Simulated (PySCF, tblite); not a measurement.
**C5H8GeN radical: geometry, infrared bands and EPR parameters**

What infrared bands and EPR parameters should C5H8GeN radical (`[N]=C[C@@H]1C=C[CH2][GeH2]1`) show?

Programs: tblite 0.8.0 and PySCF 2.14.0, with density-fitted response routines of our own. Each step states its level of theory. These are calculated values for one molecule in the gas phase, unless marked as measured. Atoms count from 0, in the outputs and in this text.

**1. The starting structure**

15 atoms, charge 0, multiplicity 2; geometry from: force field or distance geometry start.

Bonds of the start (Å): N0–C1 1.27, C1–C2 1.49, C2–C3 1.46, C3–C4 1.27, C4–C5 1.48, C5–Ge6 1.95, Ge6–C2 1.99, C1–H7 1.12, C2–H8 1.09, C3–H9 1.15, C4–H10 1.14, C5–H11 1.10, C5–H12 1.10, Ge6–H13 1.53, Ge6–H14 1.54.

**2. Geometry optimisation with GFN2-xTB**

The job: settings as JSON, then the geometry in Å.

```
{"job": {"kind": "relax", "xc": "GFN2-xTB", "basis": "xTB"}, "charge": 0, "multiplicity": 2}
N      1.401900    -0.695100    -1.651300
C      1.809200    -0.187200    -0.557900
C      0.982500    -0.059700     0.672600
C     -0.007100    -1.136200     0.681700
C     -1.114000    -1.014000     0.073500
C     -1.431400     0.214200    -0.681600
Ge    -0.269800     1.439100     0.302200
H      2.859600     0.175300    -0.452900
H      1.537600     0.091600     1.601300
H      0.233900    -2.090200     1.269100
H     -1.890000    -1.846300     0.069000
H     -2.489500     0.509800    -0.634700
H     -1.044600     0.139200    -1.704300
H      0.369600     2.510400    -0.586500
H     -0.952500     1.957100     1.578000
```

Run with:

```console
$ OMP_NUM_THREADS=1 python probes_run.py task.json out
```

This one command runs all jobs of the session in turn.

The program printed:

```text
step      E/eV     max force
  0    -529.57882    5.215
  1    -529.77460    3.719
  2    -529.98227    1.078
  3    -530.00265    1.441
  4    -530.03369    0.441
  5    -530.06601    0.338
  6    -530.08696    0.502
  7    -530.09964    0.296
  8    -530.10962    0.213
  9    -530.11781    0.263
 10    -530.12465    0.284
 11    -530.12903    0.169
 12    -530.13189    0.108
 13    -530.13418    0.147
 14    -530.13610    0.148
 15    -530.13754    0.111
 16    -530.13866    0.078
 17    -530.13971    0.109
 18    -530.14085    0.111
 19    -530.14205    0.089
 20    -530.14320    0.078
 21    -530.14431    0.090
 22    -530.14544    0.104
 23    -530.14674    0.110
 24    -530.14837    0.104
 25    -530.15039    0.112
 26    -530.15253    0.101
 27    -530.15423    0.091
 28    -530.15541    0.082
 29    -530.15650    0.080
 30    -530.15774    0.085
 31    -530.15892    0.108
 32    -530.15974    0.167
 33    -530.16089    0.090
 34    -530.16245    0.108
 35    -530.16607    0.131
 36    -530.17003    0.218
 37    -530.17448    0.290
 38    -530.18094    0.293
 39    -530.19048    0.464
 40    -530.17600    1.257
 41    -530.19976    0.745
 42    -530.20419    0.302
 43    -530.21143    0.167
 44    -530.21586    0.607
 45    -530.22130    0.218
 46    -530.22728    0.129
 47    -530.23851    0.259
 48    -530.24564    0.380
 49    -530.25236    0.232
 50    -530.25719    0.176
 51    -530.26127    0.188
 52    -530.26453    0.157
 53    -530.26811    0.197
 54    -530.27059    0.101
 55    -530.27219    0.195
 56    -530.27337    0.183
 57    -530.27456    0.113
 58    -530.27613    0.101
 59    -530.27725    0.116
 60    -530.27879    0.081
 61    -530.27940    0.069
 62    -530.27990    0.058
 63    -530.28041    0.080
 64    -530.28099    0.080
 65    -530.28152    0.063
 66    -530.28206    0.057
 67    -530.28261    0.061
 68    -530.28313    0.058
 69    -530.28349    0.040
 70    -530.28370    0.036
 71    -530.28385    0.033
 72    -530.28401    0.029
 73    -530.28416    0.026
 74    -530.28424    0.022
 75    -530.28431    0.019
 76    -530.28436    0.017
 77    -530.28439    0.013
 78    -530.28441    0.013
 79    -530.28443    0.017
 80    -530.28446    0.018
 81    -530.28450    0.017
 82    -530.28454    0.015
 83    -530.28458    0.014
 84    -530.28462    0.015
 85    -530.28465    0.015
 86    -530.28468    0.012
 87    -530.28469    0.010
 88    -530.28471    0.011
 89    -530.28473    0.013
 90    -530.28476    0.016
 91    -530.28479    0.024
 92    -530.28482    0.032
 93    -530.28486    0.036
 94    -530.28491    0.032
 95    -530.28497    0.024
 96    -530.28501    0.018
 97    -530.28504    0.017
 98    -530.28507    0.015
 99    -530.28511    0.024
100    -530.28516    0.023
101    -530.28519    0.015
102    -530.28520    0.018
103    -530.28521    0.017
104    -530.28522    0.013
105    -530.28523    0.011
106    -530.28524    0.008
```

Step by step: (not every step is listed)

| step | energy from step 0 (eV) | largest force (eV/Å) |
| --- | --- | --- |
| 0 | 0.0000 | 5.2154 |
| 1 | -0.1958 | 3.7186 |
| 2 | -0.4035 | 1.0785 |
| 3 | -0.4238 | 1.4414 |
| 4 | -0.4549 | 0.4414 |
| 5 | -0.4872 | 0.3376 |
| 6 | -0.5081 | 0.5022 |
| 7 | -0.5208 | 0.2961 |
| 8 | -0.5308 | 0.2132 |
| 17 | -0.5609 | 0.1092 |
| 26 | -0.5737 | 0.1009 |
| 35 | -0.5873 | 0.1306 |
| 44 | -0.6370 | 0.6067 |
| 53 | -0.6893 | 0.1971 |
| 62 | -0.7011 | 0.0581 |
| 71 | -0.7050 | 0.0330 |
| 80 | -0.7056 | 0.0179 |
| 89 | -0.7059 | 0.0134 |
| 98 | -0.7063 | 0.0152 |
| 101 | -0.7064 | 0.0151 |
| 102 | -0.7064 | 0.0177 |
| 103 | -0.7064 | 0.0169 |
| 104 | -0.7064 | 0.0130 |
| 105 | -0.7064 | 0.0108 |
| 106 | -0.7064 | 0.0082 |

Close pairs (by a distance rule), those that changed most:

| bond | before (Å) | after (Å) | change (Å) |
| --- | --- | --- | --- |
| C3–H9 | 1.146 | 1.082 | -0.064 |
| C3–C4 | 1.269 | 1.332 | +0.063 |
| C4–H10 | 1.138 | 1.081 | -0.057 |
| N0–C1 | 1.273 | 1.216 | -0.056 |
| C1–C2 | 1.488 | 1.538 | +0.050 |
| Ge6–H13 | 1.532 | 1.494 | -0.038 |
| C5–Ge6 | 1.954 | 1.984 | +0.030 |
| C1–H7 | 1.116 | 1.092 | -0.024 |

The next job starts from the end point, and lists it.

**3. Vibrational analysis with GFN2-xTB**

The job: settings as JSON, then the geometry in Å.

```
{"job": {"kind": "ir", "xc": "GFN2-xTB", "basis": "xTB"}, "charge": 0, "multiplicity": 2}
N      1.647163     0.384157    -1.549807
C      1.875748    -0.184051    -0.499164
C      0.943222     0.030371     0.705127
C      0.046785    -1.153565     0.736007
C     -1.115693    -1.095737     0.088523
C     -1.504631     0.152392    -0.629944
Ge    -0.285402     1.507856     0.152451
H      2.694025    -0.885209    -0.319583
H      1.558013     0.117693     1.601123
H      0.382913    -2.052618     1.234434
H     -1.789252    -1.941342     0.062922
H     -2.572692     0.346680    -0.537445
H     -1.285143     0.041002    -1.694368
H      0.295841     2.557771    -0.737610
H     -0.895310     2.182589     1.365422
```

The program printed:

```text
mode    cm-1     km/mol
  1      78.2      3.02
  2     123.9     11.60
  3     172.9     17.75
  4     227.3      3.62
  5     324.3     20.32
  6     349.7     12.77
  7     434.9     22.27
  8     467.5      4.08
  9     508.5     18.02
 10     560.9      6.68
 11     596.3    101.73
 12     654.9     10.33
 13     704.5     55.79
 14     746.7     38.91
 15     779.6     21.41
 16     807.6    190.13
 17     821.8      2.23
 18     891.0      2.49
 19     894.4      1.53
 20     978.1      7.84
 21    1021.6      2.68
 22    1074.4      0.85
 23    1079.9     10.23
 24    1115.7      8.98
 25    1162.9      2.15
 26    1183.0      4.23
 27    1209.5      5.58
 28    1316.6      5.50
 29    1420.8     10.68
 30    1637.2     37.39
 31    1819.6     15.75
 32    1898.1    358.70
 33    2048.1    316.45
 34    2859.0     35.13
 35    2939.7     15.38
 36    2953.2     35.83
 37    2980.0     24.96
 38    3050.4     19.52
 39    3065.7     81.96
```

The strongest bands and the atoms that carry them (share of the mass-weighted mode):

| cm⁻¹ | km/mol | atoms |
| --- | --- | --- |
| 596 | 101.7 | H14 53 %, H13 28 % |
| 704 | 55.8 | H10 23 %, H12 13 %, C5 12 %, H11 12 % |
| 747 | 38.9 | C4 19 %, C5 18 %, C3 15 %, C2 13 % |
| 808 | 190.1 | H14 50 %, H13 39 % |
| 1637 | 37.4 | C4 49 %, C3 45 % |
| 1898 | 358.7 | H14 93 % |
| 2048 | 316.4 | H13 93 % |
| 3066 | 82.0 | H10 55 %, H9 37 % |

**4. g tensor and hyperfine couplings: B3LYP/def2-TZVP-core+pcH-1**

Settings changed since step 3:

```diff
@@ -1,2 +1,2 @@
-{"job": {"kind": "ir", "xc": "GFN2-xTB", "basis": "xTB"}, "charge": 0, "multiplicity": 2}
+{"job": {"kind": "epr", "basis": "pcH-1"}, "charge": 0, "multiplicity": 2}
 N      1.647163     0.384157    -1.549807
```

Method: UKS B3LYP, def2-TZVP-core on Ge, pcH-1 on C H N, non-relativistic, mean-field spin-orbit, GIAO.

The program printed:

```text
UKS, coarse grid
  cycle   1  E = -2326.96116281  |g| = 1.35e+00
  cycle   2  E = -2326.87487056  |g| = 9.66e-01
  cycle   3  E = -2327.01253804  |g| = 4.49e-01
  cycle   4  E = -2327.06147378  |g| = 1.98e-01
  cycle   5  E = -2327.07806638  |g| = 2.45e-02
  cycle   6  E = -2327.07836018  |g| = 1.18e-02
  cycle   7  E = -2327.07843628  |g| = 3.21e-03
  cycle   8  E = -2327.07844801  |g| = 1.92e-03
  cycle   9  E = -2327.07845252  |g| = 1.20e-03
  cycle  10  E = -2327.07845236  |g| = 5.21e-04
UKS, final grid
  cycle   1  E = -2327.07847578  |g| = 5.17e-04
  cycle   2  E = -2327.07847565  |g| = 8.62e-04
  cycle   3  E = -2327.07847602  |g| = 1.22e-04
  cycle   4  E = -2327.07847605  |g| = 9.82e-05
  cycle   5  E = -2327.07847606  |g| = 4.73e-05
  cycle   6  E = -2327.07847607  |g| = 2.97e-05
E = -2327.07847607 Eh   <S^2> = 0.7583 (exact 0.7500)
g shifts (ppm)      1          2          3
  rmc          -210       -210       -210
  gc             14         27         34
  oz_so        -436       -348       2755
  total        -632       -531       2579
hyperfine (MHz)  atom isotope    a_iso     a_fc   dipolar eigenvalues
    0   14N      21.43      21.47    -44.43    -35.15     79.58
    1   13C     -66.57     -66.58    -16.44      0.19     16.25
    2   13C     110.20     110.25    -12.96    -11.45     24.41
    3   13C      -8.30      -8.31     -3.16      0.80      2.36
    4   13C       2.99       2.99     -3.32     -2.33      5.65
    5   13C       1.56       1.56     -0.83     -0.60      1.43
    6  73Ge       1.76       1.79     -0.43     -0.22      0.65
    7    1H     213.13     213.14     -5.27     -3.02      8.29
    8    1H       6.28       6.28     -6.10     -2.02      8.11
    9    1H       4.04       4.04     -1.49     -0.80      2.29
   10    1H      -2.63      -2.63     -2.14     -0.72      2.86
   11    1H       7.81       7.81     -1.09     -0.86      1.95
   12    1H       8.60       8.60     -2.95     -1.94      4.89
   13    1H      14.70      14.71     -4.08     -3.25      7.33
   14    1H       3.27       3.28     -1.18     -0.89      2.07
```

It took 6.8 min on 1 thread of Intel Xeon at 2.50GHz, shared host; peak memory 1.4 GiB.

Principal g values 2.00169, 2.00179, 2.00490; g(iso) = 2.00279, against 2.00232 for a free electron.

Hyperfine couplings, nucleus by nucleus at this fixed geometry (no averaging over rotations):

| nuclei | isotope | a(iso) (MHz) | a(iso) (G, at g = 2.0023) | largest dipolar term (MHz) |
| --- | --- | --- | --- | --- |
| H7 | 1H | 213.1 | 76.1 | 8.3 |
| C2 | 13C | 110.2 | 39.3 | 24.4 |
| C1 | 13C | -66.6 | -23.8 | -16.4 |
| N0 | 14N | 21.4 | 7.6 | 79.6 |
| H13 | 1H | 14.7 | 5.2 | 7.3 |
| H12 | 1H | 8.6 | 3.1 | 4.9 |
| C3 | 13C | -8.3 | -3.0 | -3.2 |
| H11 | 1H | 7.8 | 2.8 | 1.9 |
| H8 | 1H | 6.3 | 2.2 | 8.1 |
| H9 | 1H | 4.0 | 1.4 | 2.3 |
| H14 | 1H | 3.3 | 1.2 | 2.1 |
| C4 | 13C | 3.0 | 1.1 | 5.7 |
| H10 | 1H | -2.6 | -0.9 | 2.9 |
| Ge6 | 73Ge | 1.8 | 0.6 | 0.7 |

Mulliken spin populations:

N0 0.90; C1 -0.16; C2 0.12; C3 -0.02; C4 0.04; C5 0.00; Ge6 0.00; H7 0.10; H8 0.01; H9 0.00; H10 0.00; H11 0.00; H12 0.00; H13 0.00; H14 0.00

In first order the couplings over 0.8 MHz of 1H, 14N give 696 distinct lines over 108.2 G.

Orbitals, density, ELF and potential are computed afterwards from the orbital file.

ELF in a plane through or near 5 of the atoms.

Ten even steps from ' ' (0.00) to '@' (1.00):
```
                                                        
                                                        
                        ::**##**--                      
                      ++%%@@@@@@@@==                    
                      **@@@@@@@@@@**..                  
                      ::##@@@@@@@@==                    
            ..::::..    ..****++==::..                  
          ..::==++++::    ..::::--++==::..              
          ..--++****==..  ..::==##%%++==**##**::        
        ==%%%%%%--..++++::  ..++##::::%%@@@@@@%%..      
      ::@@@@@@@@%%++**==..    ==##--::##@@@@@@%%..      
      ..##@@@@@@++::....--++**++**%%++--==****::        
        ::####==      --**%%%%==..**==..                
                    ..==++++++**%%@@@@%%..              
                    ..::::..  ++@@@@@@@@**              
                              ..**@@@@@@--              
                                  ....                  
                                                        
                                                        
                                                        
```
The map spans 10.7 Å across and 10.5 Å up, centred on the molecule. Atoms in the plane (x, y in Å): C1 (-1.8, 0.2), C5 (1.6, 0.0), H10 (1.5, -2.2), H11 (2.6, 0.0), H13 (0.2, 2.7).

On the surface of density 0.002 e/bohr³ the electrostatic potential runs from -1.55 V near N0 to 1.20 V near H7.

The spin density lies nearest to N0 68 %; C2 8 %; H7 8 %; C1 8 % (beta excess).

**5. What came out**

```
                                 quantity                  value
strongest single infrared mode (GFN2-xTB)  1898 cm⁻¹, 359 km/mol
             zero-point energy (GFN2-xTB)          67.1 kcal/mol
                           g(iso) (B3LYP)                2.00279
                                     ⟨S²⟩     0.758 (exact 0.75)
                           largest a(iso)    1H on H7, 213.1 MHz
    surface potential, least and greatest     -1.55 V and 1.20 V
```

In words: The optimisation took 106 steps and gained 0.706 eV; among the close pairs (by a distance rule), C3–H9 changed most, from 1.146 to 1.082 Å. No mode is imaginary among the 39: a minimum at this level. The strongest single mode, at 1898 cm⁻¹, moves mainly H14. Unscaled tight-binding wavenumbers are off by several per cent, some by more. Its intensities can rank the bands wrongly. N0 carries the largest spin population, 0.90 e. The isotropic g lies 0.5 ppt above the free-electron value. The hyperfine terms hold no scalar relativity, which the heavier nuclei need.
